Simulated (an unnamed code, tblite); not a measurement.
# SrMg2P2 with GFN2-xTB from a Python script

These are simulated results from tblite 0.8.0, not measurements. The cell was built from a prototype and was relaxed with r2SCAN in plane waves (unnamed code). It may be hypothetical. All runs are without spin polarisation.

Space group P-3m1 (No. 164), trigonal; a = 4.298 Å, c = 7.254 Å in the conventional setting, 23.21 Å³ an atom. Sr has 6 P at 3.14 Å; Mg has 4 P at 2.60–2.63 Å; P has 4 Mg at 2.60–2.63 Å and 3 Sr at 3.14 Å.

tblite solves periodic systems at the zone centre alone, so the script builds a cluster of 3×3×2 conventional cells (90 atoms), which folds in a coarse mesh of k points.

Input script:

```python
import json
from ase import Atoms
from ase.build import make_supercell
from ase.units import Bohr, GPa, Hartree
from tblite.interface import Calculator

atoms = Atoms(['Sr', 'Mg', 'Mg', 'P', 'P'],
              cell=[[4.29848191, 0.0, 0.0], [-2.14924095, 3.72259453, 0.0], [0.0, 0.0, 7.25360399]],
              scaled_positions=[[0.0, 0.0, 0.0], [0.333333333, 0.666666667, 0.628733654], [0.666666667, 0.333333333, 0.371266346], [0.333333333, 0.666666667, 0.265604933], [0.666666667, 0.333333333, 0.734395067]],
              pbc=True)
cluster = make_supercell(atoms, [[3, 0, 0], [0, 3, 0], [0, 0, 2]])
calc = Calculator('GFN2-xTB', cluster.numbers, cluster.positions / Bohr, lattice=cluster.cell[:] / Bohr, periodic=cluster.pbc)
calc.set('temperature', 0.02 / Hartree)
calc.set('max-iter', 150)
res = calc.singlepoint()
levels = res.get('orbital-energies') * Hartree
nv = round(res.get('orbital-occupations').sum() / 2)
cells = len(cluster) // len(atoms)
out = {'energy_per_cell': res.get('energy') * Hartree / cells, 'homo': levels[nv - 1], 'lumo': levels[nv],
       'stress': (-res.get('virial') * Hartree / cluster.get_volume() / GPa).tolist(), 'charges': res.get('charges')[:len(atoms)].tolist(), 'electrons': 2 * nv / cells}
json.dump(out, open('results.json', 'w'))
for key, value in out.items():
    print(key, value)
```

Command: `python run.py`.

Output:

```
------------------------------------------------------------
  cycle        total energy    energy error   density error
------------------------------------------------------------
      1     -102.0778064936  -1.0238395E+02   6.2654504E-01
      2     -64.00227643730   3.8075530E+01   5.8714322E-01
      3      29.65840559895   9.3660682E+01   2.1559540E+00
      4      30.40482225920   7.4641666E-01   2.1710308E+00
      5     -120.7240834102  -1.5112891E+02   8.1885008E-01
      6     -120.9408477551  -2.1676434E-01   5.9796291E-01
      7     -120.3428802313   5.9796752E-01   4.0448655E-01
      8     -120.3076646212   3.5215610E-02   4.1846697E-01
      9     -121.1873144613  -8.7964984E-01   3.1915758E-01
     10     -121.3119890052  -1.2467454E-01   1.8990753E-01
     11     -121.4066878430  -9.4698838E-02   1.5577923E-01
     12     -121.6555960324  -2.4890819E-01   8.5509969E-02
     13     -121.6993693836  -4.3773351E-02   6.5714830E-02
     14     -121.7568652231  -5.7495840E-02   1.4886079E-02
     15     -121.7613239604  -4.4587373E-03   9.2357019E-03
     16     -121.7643325488  -3.0085883E-03   5.9011656E-03
     17     -121.7637275101   6.0503870E-04   5.9505904E-03
     18     -121.7648492049  -1.1216948E-03   3.7861453E-03
     19     -121.7656765832  -8.2737831E-04   2.8274166E-03
     20     -121.7659446166  -2.6803346E-04   2.4974374E-03
     21     -121.7658587748   8.5841804E-05   2.9337350E-03
     22     -121.7660668059  -2.0803109E-04   2.9563429E-03
     23     -121.7661882446  -1.2143873E-04   2.0560189E-03
     24     -121.7662162061  -2.7961427E-05   1.6240927E-03
     25     -121.7662230383  -6.8321809E-06   9.1535919E-04
     26     -121.7662236029  -5.6461103E-07   8.8602764E-04
     27     -121.7662254036  -1.8006994E-06   5.2595905E-04
     28     -121.7662260856  -6.8205030E-07   4.3334229E-04
     29     -121.7662202082   5.8774560E-06   2.4309715E-04
     30     -121.7662258733  -5.6651028E-06   1.2313001E-04
     31     -121.7662269601  -1.0868766E-06   1.4164417E-04
     32     -121.7662265946   3.6551219E-07   1.4372686E-04
     33     -121.7662267805  -1.8585254E-07   1.8705100E-04
     34     -121.7662269966  -2.1607805E-07   1.8034417E-04
     35     -121.7662266662   3.3037550E-07   2.0088716E-04
     36     -121.7662267804  -1.1424686E-07   2.4800168E-04
     37     -121.7662269313  -1.5091824E-07   2.2777112E-04
     38     -121.7662272052  -2.7381650E-07   1.1093533E-04
     39     -121.7662272689  -6.3734547E-08   7.7080663E-05
     40     -121.7662272824  -1.3514835E-08   7.2266289E-05
     41     -121.7662272318   5.0621466E-08   4.9840363E-05
     42     -121.7662272468  -1.5042616E-08   6.1690978E-05
     43     -121.7662272765  -2.9710662E-08   5.4526712E-05
     44     -121.7662272723   4.2616364E-09   7.1616299E-05
     45     -121.7662272826  -1.0282903E-08   6.1506280E-05
     46     -121.7662272964  -1.3828483E-08   5.1324110E-05
     47     -121.7662272951   1.3186394E-09   5.2736741E-05
     48     -121.7662272951  -2.5707436E-11   5.0498679E-05
     49     -121.7662272966  -1.4541968E-09   4.7312746E-05
     50     -121.7662273030  -6.4402741E-09   3.6687369E-05
     51     -121.7662273145  -1.1492958E-08   1.3402153E-05
------------------------------------------------------------

energy_per_cell -184.07932312141355
homo -10.158495883324663
lumo -9.01757706309168
stress [[-0.5928365759396871, -7.441559467272199e-05, -6.5254342378470345e-06], [-7.441559467254844e-05, -0.5929223486410566, -8.35492699648265e-06], [-6.525434237797314e-06, -8.354926996432349e-06, 0.19495391893182015]]
charges [0.713106524980589, 0.47550515484093786, 0.4755109108601102, -0.8321364508493433, -0.8321193661837695]
electrons 16.0
```

The cycle table is in hartree for the whole cluster, and the lines after it are in eV (the energy for one cell). The printed stress is in GPa and positive in compression, and the pressure is its mean diagonal.

GFN2-xTB gives a gap of 1.14 eV. On the same cell, plane-wave PBE (unnamed code, 12×12×4 k points and the special points) gives a gap of 1.45 eV and r2SCAN a gap of 1.81 eV; on shared hosts these took about 14 and 37 core-seconds on the 5-atom cell. Semilocal gaps usually lie below measured ones. xTB was fitted to molecules, so gaps, charges and pressures of solids can be far off, and the gap also depends on the size of the cluster.

The same script was run on cells scaled at fixed shape and fractional coordinates:

```json
{"volume (Å³/atom)": "20.43", "energy (meV/atom)": "71.9", "pressure (GPa, positive in compression)": "4.71", "gap (eV)": "2.27"}
{"volume (Å³/atom)": "21.82", "energy (meV/atom)": "43.7", "pressure (GPa, positive in compression)": "2.13", "gap (eV)": "1.76"}
{"volume (Å³/atom)": "23.21", "energy (meV/atom)": "0.0", "pressure (GPa, positive in compression)": "-0.33", "gap (eV)": "1.14"}
{"volume (Å³/atom)": "24.61", "energy (meV/atom)": "9.4", "pressure (GPa, positive in compression)": "-1.77", "gap (eV)": "0.66"}
{"volume (Å³/atom)": "26.00", "energy (meV/atom)": "29.3", "pressure (GPa, positive in compression)": "-2.80", "gap (eV)": "0.28"}
```

The pressure crosses zero near 23.0 Å³/atom, but the curve is too rough for a fit. 

xTB was fitted mostly to molecules, and a small cluster samples few k points, so gaps, pressures and kinks along a curve can be far from a solid's.

The runs are scalar-relativistic, without spin-orbit coupling.
